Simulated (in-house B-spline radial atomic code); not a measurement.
# Md⁴²⁺: binding energies from hole states

How tightly is each shell of Md⁴²⁺ bound, and how much do the other electrons relax when one leaves?

The numbers are computed with in-house B-spline radial atomic code version 1 (Dirac-Hartree-Fock, average of configuration, Fermi nucleus, basis-set limit), except any that are marked as measured or tabulated.

**1. Starting point**

- element: mendelevium (Z = 101)
- charge: +42
- electrons: 59
- configuration: [Kr] 4d10 4f13
- Hamiltonian: Dirac-Coulomb
- nucleus: Fermi, rms radius 5.892 fm

The outer shells:

[Kr] 4d10 4f13
```
[Kr] core
4d [↑↓][↑↓][↑↓][↑↓][↑↓]
4f [↑↓][↑↓][↑↓][↑↓][↑↓][↑↓][↑ ]
```

The boxes draw the filling by Hund's rule, which heavy ions in jj coupling don't follow; these runs average over all states of the configuration.

The run's settings:

```ini
Z = 101
electrons = 59.0
configuration = [Kr] 4d10 4f13
hamiltonian = dirac
method = hf
spin_polarised = False
nucleus = fermi
rms_radius = 5.892056891708521
mass_number = 258
atomic_mass = 258.098433634
speed_of_light = 137.035999084
```

The reference is known from an earlier run: -34829.124620 hartree in all. Up to eight levels, counted from the top:

```tsv
orbital	occupation	energy (eV)	<r> (bohr)
3d5/2	6	-6206.57	0.1250
4s1/2	2	-3519.97	0.2709
4p1/2	2	-3318.22	0.2673
4p3/2	4	-2895.69	0.3019
4d3/2	4	-2580.03	0.2934
4d5/2	6	-2503.29	0.3032
4f5/2	5.57143	-2096.28	0.2810
4f7/2	7.42857	-2074.45	0.2855
```

**2. The 3d5/2 hole**

In configurations, a minus sign after the shell means j = l − 1/2 and a plus sign j = l + 1/2; the count of electrons follows.

The settings differ from step 1 so:

```diff
@@ -1,4 +1,4 @@
 Z = 101
-electrons = 59.0
-configuration = [Kr] 4d10 4f13
+electrons = 58.0
+configuration = 1s2 2s2 2p6 3s2 3p6 3d-4 3d+5 4s2 4p6 4d10 4f13
 hamiltonian = dirac
```

The program writes no log. Results of the run, from its result record (rounded, main fields):

```text
{
  "status": "converged",
  "iterations": 8,
  "energy [hartree]": {"total": -34601.7753395, "kinetic": 45104.7521468, "nuclear": -88083.8629997, "coulomb": 8857.09837035, "exact_exchange": -479.76285695},
  "breit [hartree]": {"gaunt": 58.08481, "retardation": -5.980912, "frequency_dependence": -1.566262},
  "qed [hartree]": {"self_energy": 51.39942, "uehling": -14.98651, "wichmann_kroll": 0.8783596},
  "recoil [hartree]": 0.04059202,
  "total_with_corrections [hartree]": -34513.9058457,
  "orbitals [hartree, bohr; first row names the columns]": [
    ["name", "occ", "eps", "<r>"],
    ["1s1/2", 2.0, -5455.9849, 0.011811],
    ["2s1/2", 2.0, -1116.6801, 0.048602],
    ["2p1/2", 2.0, -1082.1411, 0.038802],
    ["2p3/2", 4.0, -855.07364, 0.050263],
    ["3s1/2", 2.0, -338.1719, 0.12663],
    ["3p1/2", 2.0, -322.61382, 0.11823],
    ["3p3/2", 4.0, -267.67692, 0.13837],
    ["3d3/2", 4.0, -244.13741, 0.11859],
    ["3d5/2", 5.0, -233.64706, 0.12495],
    ["4s1/2", 2.0, -132.81353, 0.26914],
    ["4p1/2", 2.0, -125.45777, 0.26526],
    ["4p3/2", 4.0, -109.61932, 0.29943],
    ["4d3/2", 4.0, -98.141937, 0.29014],
    ["4d5/2", 6.0, -95.194309, 0.29944],
    ["4f5/2", 5.5714, -80.429497, 0.27629],
    ["4f7/2", 7.4286, -79.504976, 0.28114]
  ],
  "sum_r [bohr^k]": {"-1": 872.4395, "1": 11.39337, "2": 3.231443},
  "energy_minus_base [hartree]": 227.349281,
  "energy_minus_base_with_corrections [hartree]": 227.007595
}
```

Run time: 1.1 s. Hardware: 1 thread, shared host.

energy_minus_base is the energy less that of the reference run.

Radial density 4πr²n(r) and radial functions P(r) = rR(r):

```tsv
r (bohr)	4πr²n	3d5/2	4f7/2
0.00102	39.48	0.0001	0.0000
0.00147	59.51	0.0003	0.0000
0.00212	85.97	0.0007	0.0000
0.00306	117.1	0.0021	0.0000
0.00440	146.5	0.0058	0.0000
0.00634	164.5	0.0158	0.0001
0.00913	162.1	0.0417	0.0004
0.0132	146.4	0.1070	0.0017
0.0189	147.2	0.2537	0.0062
0.0273	180.4	0.5687	0.0219
0.0393	196.8	1.1355	0.0702
0.0566	163.6	1.9519	0.2030
0.0815	169.7	2.7238	0.5088
0.117	181.8	2.8567	1.0499
0.169	124.6	2.0209	1.7088
0.244	138.0	0.8394	2.0066
0.351	88.73	0.1808	1.5541
0.505	14.32	0.0191	0.6890
0.728	0.3872	0.0012	0.1345
1.05	0.0009416	0.0000	0.0078
```

Clear maxima of the radial density (full grid of the record): 0.0076, 0.039, 0.098, 0.24 bohr.

**3. The 4s hole**

The settings differ from step 2 so:

```diff
@@ -2,3 +2,3 @@
 electrons = 58.0
-configuration = 1s2 2s2 2p6 3s2 3p6 3d-4 3d+5 4s2 4p6 4d10 4f13
+configuration = 1s2 2s2 2p6 3s2 3p6 3d10 4s1 4p6 4d10 4f13
 hamiltonian = dirac
```

Results of the run:

```text
{
  "status": "converged",
  "iterations": 9,
  "energy [hartree]": {"total": -34699.9259893, "kinetic": 45135.0630507, "nuclear": -88293.8622741, "coulomb": 8942.49880651, "exact_exchange": -483.625572458},
  "breit [hartree]": {"gaunt": 58.27893, "retardation": -6.017418, "frequency_dependence": -1.574263},
  "qed [hartree]": {"self_energy": 51.16318, "uehling": -14.9107, "wichmann_kroll": 0.8742206},
  "recoil [hartree]": 0.04016427,
  "total_with_corrections [hartree]": -34612.0718724,
  "orbitals [hartree, bohr; first row names the columns]": [
    ["name", "occ", "eps", "<r>"],
    ["1s1/2", 2.0, -5453.0466, 0.01181],
    ["2s1/2", 2.0, -1113.4272, 0.048618],
    ["2p1/2", 2.0, -1078.8792, 0.038805],
    ["2p3/2", 4.0, -852.00587, 0.050289],
    ["3s1/2", 2.0, -336.15288, 0.12701],
    ["3p1/2", 2.0, -320.42323, 0.11854],
    ["3p3/2", 4.0, -266.07472, 0.13874],
    ["3d3/2", 4.0, -241.85677, 0.11907],
    ["3d5/2", 6.0, -231.53173, 0.12487],
    ["4s1/2", 1.0, -132.35903, 0.26995],
    ["4p1/2", 2.0, -124.59012, 0.2664],
    ["4p3/2", 4.0, -108.93568, 0.30083],
    ["4d3/2", 4.0, -97.550605, 0.29176],
    ["4d5/2", 6.0, -94.691748, 0.30148],
    ["4f5/2", 5.5714, -79.900438, 0.27859],
    ["4f7/2", 7.4286, -79.081207, 0.28304]
  ],
  "sum_r [bohr^k]": {"-1": 874.5169, "1": 11.3079, "2": 3.202966},
  "energy_minus_base [hartree]": 129.198631,
  "energy_minus_base_with_corrections [hartree]": 128.841569
}
```

Run time: 1.2 s. Hardware: 1 thread, shared host.

**4. The 4p1/2 hole**

The settings differ from step 3 so:

```diff
@@ -2,3 +2,3 @@
 electrons = 58.0
-configuration = 1s2 2s2 2p6 3s2 3p6 3d10 4s1 4p6 4d10 4f13
+configuration = 1s2 2s2 2p6 3s2 3p6 3d10 4s2 4p-1 4p+4 4d10 4f13
 hamiltonian = dirac
```

Results of the run:

```text
{
  "status": "converged",
  "iterations": 9,
  "energy [hartree]": {"total": -34707.3495908, "kinetic": 45146.0052911, "nuclear": -88309.2118021, "coulomb": 8939.88014504, "exact_exchange": -484.023224835},
  "breit [hartree]": {"gaunt": 58.15682, "retardation": -6.008129, "frequency_dependence": -1.5797},
  "qed [hartree]": {"self_energy": 51.34807, "uehling": -14.96517, "wichmann_kroll": 0.8769169},
  "recoil [hartree]": 0.0404855,
  "total_with_corrections [hartree]": -34619.4802946,
  "orbitals [hartree, bohr; first row names the columns]": [
    ["name", "occ", "eps", "<r>"],
    ["1s1/2", 2.0, -5453.3544, 0.01181],
    ["2s1/2", 2.0, -1113.6156, 0.04861],
    ["2p1/2", 2.0, -1078.9101, 0.038809],
    ["2p3/2", 4.0, -852.13327, 0.050286],
    ["3s1/2", 2.0, -336.3098, 0.12688],
    ["3p1/2", 2.0, -320.35175, 0.11864],
    ["3p3/2", 4.0, -266.14592, 0.13874],
    ["3d3/2", 4.0, -241.87571, 0.11905],
    ["3d5/2", 6.0, -231.58809, 0.12486],
    ["4s1/2", 2.0, -132.0035, 0.27014],
    ["4p1/2", 1.0, -124.97636, 0.26618],
    ["4p3/2", 4.0, -109.13248, 0.30059],
    ["4d3/2", 4.0, -97.376837, 0.29194],
    ["4d5/2", 6.0, -94.767576, 0.30136],
    ["4f5/2", 5.5714, -79.851967, 0.27857],
    ["4f7/2", 7.4286, -79.119611, 0.28298]
  ],
  "sum_r [bohr^k]": {"-1": 874.6703, "1": 11.30987, "2": 3.203474},
  "energy_minus_base [hartree]": 121.775029,
  "energy_minus_base_with_corrections [hartree]": 121.433147
}
```

Wall time 1.2 s (1 thread, shared host).

**5. The 4p3/2 hole**

The settings differ from step 4 so:

```diff
@@ -2,3 +2,3 @@
 electrons = 58.0
-configuration = 1s2 2s2 2p6 3s2 3p6 3d10 4s2 4p-1 4p+4 4d10 4f13
+configuration = 1s2 2s2 2p6 3s2 3p6 3d10 4s2 4p-2 4p+3 4d10 4f13
 hamiltonian = dirac
```

Results of the run:

```text
{
  "status": "converged",
  "iterations": 8,
  "energy [hartree]": {"total": -34722.8293292, "kinetic": 45209.5641874, "nuclear": -88401.77949, "coulomb": 8954.26197564, "exact_exchange": -484.876002227},
  "breit [hartree]": {"gaunt": 58.30406, "retardation": -6.009907, "frequency_dependence": -1.548924},
  "qed [hartree]": {"self_energy": 51.35996, "uehling": -14.98083, "wichmann_kroll": 0.8779895},
  "recoil [hartree]": 0.04026487,
  "total_with_corrections [hartree]": -34634.786705,
  "orbitals [hartree, bohr; first row names the columns]": [
    ["name", "occ", "eps", "<r>"],
    ["1s1/2", 2.0, -5452.6738, 0.01181],
    ["2s1/2", 2.0, -1113.2175, 0.048613],
    ["2p1/2", 2.0, -1078.6131, 0.038805],
    ["2p3/2", 4.0, -851.70574, 0.050294],
    ["3s1/2", 2.0, -336.00131, 0.12692],
    ["3p1/2", 2.0, -320.19675, 0.11854],
    ["3p3/2", 4.0, -265.80064, 0.13891],
    ["3d3/2", 4.0, -241.61463, 0.11909],
    ["3d5/2", 6.0, -231.27684, 0.1249],
    ["4s1/2", 2.0, -131.87658, 0.27014],
    ["4p1/2", 2.0, -124.65839, 0.26647],
    ["4p3/2", 3.0, -109.05188, 0.30062],
    ["4d3/2", 4.0, -97.471528, 0.29194],
    ["4d5/2", 6.0, -94.502689, 0.3017],
    ["4f5/2", 5.5714, -79.776331, 0.27897],
    ["4f7/2", 7.4286, -78.924636, 0.28339]
  ],
  "sum_r [bohr^k]": {"-1": 875.5871, "1": 11.28445, "2": 3.187509},
  "energy_minus_base [hartree]": 106.295291,
  "energy_minus_base_with_corrections [hartree]": 106.126736
}
```

Run time: 1.1 s. Hardware: 1 thread, shared host.

**6. The 4d3/2 hole**

The settings differ from step 5 so:

```diff
@@ -2,3 +2,3 @@
 electrons = 58.0
-configuration = 1s2 2s2 2p6 3s2 3p6 3d10 4s2 4p-2 4p+3 4d10 4f13
+configuration = 1s2 2s2 2p6 3s2 3p6 3d10 4s2 4p6 4d-3 4d+6 4f13
 hamiltonian = dirac
```

Results of the run:

```text
{
  "status": "converged",
  "iterations": 8,
  "energy [hartree]": {"total": -34734.4456762, "kinetic": 45222.7662917, "nuclear": -88422.943477, "coulomb": 8951.26324515, "exact_exchange": -485.531736114},
  "breit [hartree]": {"gaunt": 58.36294, "retardation": -6.027028, "frequency_dependence": -1.571409},
  "qed [hartree]": {"self_energy": 51.39536, "uehling": -14.98098, "wichmann_kroll": 0.8780349},
  "recoil [hartree]": 0.040339,
  "total_with_corrections [hartree]": -34646.3484169,
  "orbitals [hartree, bohr; first row names the columns]": [
    ["name", "occ", "eps", "<r>"],
    ["1s1/2", 2.0, -5452.5449, 0.011811],
    ["2s1/2", 2.0, -1113.3077, 0.048614],
    ["2p1/2", 2.0, -1078.6006, 0.038806],
    ["2p3/2", 4.0, -851.84626, 0.050291],
    ["3s1/2", 2.0, -336.11406, 0.1269],
    ["3p1/2", 2.0, -320.26306, 0.11853],
    ["3p3/2", 4.0, -265.94391, 0.13876],
    ["3d3/2", 4.0, -241.62771, 0.11922],
    ["3d5/2", 6.0, -231.39554, 0.12488],
    ["4s1/2", 2.0, -132.08974, 0.27015],
    ["4p1/2", 2.0, -124.50329, 0.26644],
    ["4p3/2", 4.0, -109.07144, 0.30069],
    ["4d3/2", 3.0, -97.512321, 0.29174],
    ["4d5/2", 6.0, -94.688647, 0.30155],
    ["4f5/2", 5.5714, -79.678049, 0.27879],
    ["4f7/2", 7.4286, -79.012177, 0.2833]
  ],
  "sum_r [bohr^k]": {"-1": 875.7966, "1": 11.28991, "2": 3.190071},
  "energy_minus_base [hartree]": 94.6789439,
  "energy_minus_base_with_corrections [hartree]": 94.5650242
}
```

Wall time 1.1 s (1 thread, shared host).

**7. The 4d5/2 hole**

The settings differ from step 6 so:

```diff
@@ -2,3 +2,3 @@
 electrons = 58.0
-configuration = 1s2 2s2 2p6 3s2 3p6 3d10 4s2 4p6 4d-3 4d+6 4f13
+configuration = 1s2 2s2 2p6 3s2 3p6 3d10 4s2 4p6 4d-4 4d+5 4f13
 hamiltonian = dirac
```

Results of the run:

```text
{
  "status": "converged",
  "iterations": 8,
  "energy [hartree]": {"total": -34737.2513812, "kinetic": 45231.4296603, "nuclear": -88438.068749, "coulomb": 8955.11051292, "exact_exchange": -485.722805436},
  "breit [hartree]": {"gaunt": 58.40338, "retardation": -6.027323, "frequency_dependence": -1.569179},
  "qed [hartree]": {"self_energy": 51.38868, "uehling": -14.98075, "wichmann_kroll": 0.8780227},
  "recoil [hartree]": 0.04033726,
  "total_with_corrections [hartree]": -34649.118213,
  "orbitals [hartree, bohr; first row names the columns]": [
    ["name", "occ", "eps", "<r>"],
    ["1s1/2", 2.0, -5452.3927, 0.011811],
    ["2s1/2", 2.0, -1113.187, 0.048615],
    ["2p1/2", 2.0, -1078.5339, 0.038809],
    ["2p3/2", 4.0, -851.68414, 0.050292],
    ["3s1/2", 2.0, -336.03864, 0.12691],
    ["3p1/2", 2.0, -320.20986, 0.11854],
    ["3p3/2", 4.0, -265.85941, 0.13876],
    ["3d3/2", 4.0, -241.64449, 0.11908],
    ["3d5/2", 6.0, -231.26233, 0.12503],
    ["4s1/2", 2.0, -132.05041, 0.27018],
    ["4p1/2", 2.0, -124.71191, 0.26649],
    ["4p3/2", 4.0, -108.92188, 0.3008],
    ["4d3/2", 4.0, -97.50785, 0.29192],
    ["4d5/2", 5.0, -94.635045, 0.30151],
    ["4f5/2", 5.5714, -79.782312, 0.27896],
    ["4f7/2", 7.4286, -78.870208, 0.28335]
  ],
  "sum_r [bohr^k]": {"-1": 875.9463, "1": 11.28295, "2": 3.185471},
  "energy_minus_base [hartree]": 91.8732389,
  "energy_minus_base_with_corrections [hartree]": 91.795228
}
```

Run time: 1.1 s. Hardware: 1 thread, shared host.

**8. The 4f hole**

The settings differ from step 7 so:

```diff
@@ -2,3 +2,3 @@
 electrons = 58.0
-configuration = 1s2 2s2 2p6 3s2 3p6 3d10 4s2 4p6 4d-4 4d+5 4f13
+configuration = 1s2 2s2 2p6 3s2 3p6 3d10 4s2 4p6 4d10 4f12
 hamiltonian = dirac
```

Results of the run:

```text
{
  "status": "converged",
  "iterations": 8,
  "energy [hartree]": {"total": -34752.6965357, "kinetic": 45247.8932164, "nuclear": -88466.7206017, "coulomb": 8952.85852325, "exact_exchange": -486.727673625},
  "breit [hartree]": {"gaunt": 58.4652, "retardation": -6.039356, "frequency_dependence": -1.5708},
  "qed [hartree]": {"self_energy": 51.39327, "uehling": -14.98015, "wichmann_kroll": 0.8779882},
  "recoil [hartree]": 0.04035358,
  "total_with_corrections [hartree]": -34664.510037,
  "orbitals [hartree, bohr; first row names the columns]": [
    ["name", "occ", "eps", "<r>"],
    ["1s1/2", 2.0, -5452.1022, 0.011811],
    ["2s1/2", 2.0, -1113.0063, 0.048621],
    ["2p1/2", 2.0, -1078.2937, 0.038813],
    ["2p3/2", 4.0, -851.53604, 0.050301],
    ["3s1/2", 2.0, -336.15214, 0.12693],
    ["3p1/2", 2.0, -320.28949, 0.11857],
    ["3p3/2", 4.0, -265.98265, 0.13879],
    ["3d3/2", 4.0, -241.69056, 0.11911],
    ["3d5/2", 6.0, -231.38246, 0.12491],
    ["4s1/2", 2.0, -132.20468, 0.27009],
    ["4p1/2", 2.0, -124.79195, 0.26639],
    ["4p3/2", 4.0, -109.12392, 0.3006],
    ["4d3/2", 4.0, -97.531482, 0.2918],
    ["4d5/2", 6.0, -94.675969, 0.3015],
    ["4f5/2", 5.1429, -79.889617, 0.27861],
    ["4f7/2", 6.8571, -79.072981, 0.28305]
  ],
  "sum_r [bohr^k]": {"-1": 876.23, "1": 11.29711, "2": 3.194837},
  "energy_minus_base [hartree]": 76.4280844,
  "energy_minus_base_with_corrections [hartree]": 76.403404
}
```

Run time: 1.1 s. Hardware: 1 thread, shared host.

**9. What the holes cost**

| hole | ΔSCF (eV) | with Breit, QED, recoil (eV) | −ε of the parent (eV) | −ε less ΔSCF (eV) |
| --- | --- | --- | --- | --- |
| 3d5/2 | 6186.49 | 6177.19 | 6206.57 | 20.08 |
| 4s | 3515.67 | 3505.96 | 3519.97 | 4.29 |
| 4p1/2 | 3313.67 | 3304.36 | 3318.22 | 4.56 |
| 4p3/2 | 2892.44 | 2887.86 | 2895.69 | 3.25 |
| 4d3/2 | 2576.35 | 2573.25 | 2580.03 | 3.68 |
| 4d5/2 | 2500.00 | 2497.88 | 2503.29 | 3.29 |
| 4f | 2079.71 | 2079.04 | - | - |

**Reading.** Every ΔSCF value lies below −ε, since the other electrons relax into the hole: by 20.1 eV for 3d5/2 and 3.29 eV for 4d5/2. A dash stands where an open shell is averaged over j, so that no single parent level belongs to the hole. Values are for the free ion, measured from the vacuum level.
